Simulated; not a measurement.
This script for the interaction energy of a dimer with the counterpoise correction of BFH2, SMILES BF with the program through its Python package holds a mistake.

`dimer_bfh2.py`:
```python
import dft as az
import numpy as np

FIRST = [
    ('B', (-0.0276, -0.0243, -0.0215)),
    ('F', (1.1342, -0.2784, 0.6899)),
    ('H', (-1.0873, -0.6068, 0.1581)),
    ('H', (-0.0193, 0.9095, -0.8265)),
]
SECOND = [
    ('B', (-1.0794, 3.0801, -2.0688)),
    ('F', (-1.1485, 4.4214, -1.7276)),
    ('H', (-0.1182, 2.3597, -1.8419)),
    ('H', (-2.0845, 2.5546, -2.5523)),
]

def energy(atoms, ghosts=()):
    molecule = az.Crystal.molecule()
    for symbol, xyz in atoms:
        molecule = molecule.atom(symbol, xyz)
    calc = (
        molecule.calculation()
        .basis(gaussian='def2-SVPD')
        .functional('pbe0')
        .hubbard('B', 'p', u_eff=4.0)
    )
    deck = calc.input()
    if ghosts:
        deck = deck.set(az.key.basis.gaussian.ghost_atoms, [{'symbol': s, 'position_ang': list(xyz)} for s, xyz in ghosts])
    return az.Session.from_dict(deck).plan().execute().report['free_energy_ev']


def main() -> None:
    direction = np.array([-0.2855, 0.8, -0.5277])
    print('shift (A)   counterpoise-corrected interaction (eV)')
    for shift in (-0.3, 0.0, 0.4, 1.0, 2.0):
        moved = [(s, tuple(np.round(np.array(xyz) + shift * direction, 4))) for s, xyz in SECOND]
        gain = energy(FIRST + moved) - energy(FIRST, moved) - energy(moved, FIRST)
        print(f'{shift:8.2f} {gain:14.3f}')


if __name__ == '__main__':
    main()
```

```console
$ python dimer_bfh2.py
shift (A)   counterpoise-corrected interaction (eV)
Traceback (most recent call last):
  File "dimer_bfh2.py", line 43, in <module>
    main()
    ~~~~^^
  File "dimer_bfh2.py", line 38, in main
    gain = energy(FIRST + moved) - energy(FIRST, moved) - energy(moved, FIRST)
           ~~~~~~^^^^^^^^^^^^^^^
  File "dimer_bfh2.py", line 30, in energy
    return az.Session.from_dict(deck).plan().execute().report['free_energy_ev']
           ~~~~~~~~~~~~~~~~~~~~^^^^^^
dft.RefusalError: invalid value for `basis.gaussian`: such a run doesn't read hamiltonian.hubbard; remove what it names
```

What is wrong, and how is it mended?

The fault: a Hubbard U isn't read in a Gaussian basis. Mended:

```diff
--- before
+++ after
@@ -24,3 +24,2 @@
         .functional('pbe0')
-        .hubbard('B', 'p', u_eff=4.0)
     )
```

After the fix:

Output of `python dimer_bfh2.py`:
```text
shift (A)   counterpoise-corrected interaction (eV)
   -0.30          0.322
    0.00          0.116
    0.40          0.024
    1.00         -0.001
    2.00          0.000
```

The dimer is a generated trial pose of unrelaxed monomers, not a minimum, so the figure is no binding energy, and the basis set is small. This level lacks the dispersion part of the attraction (electrostatics and induction are there), which can decide the sign where the interaction is weak. Run time: 24 s on 1 thread of Arm Neoverse V2 (shared host), peak memory 0.26 GiB.
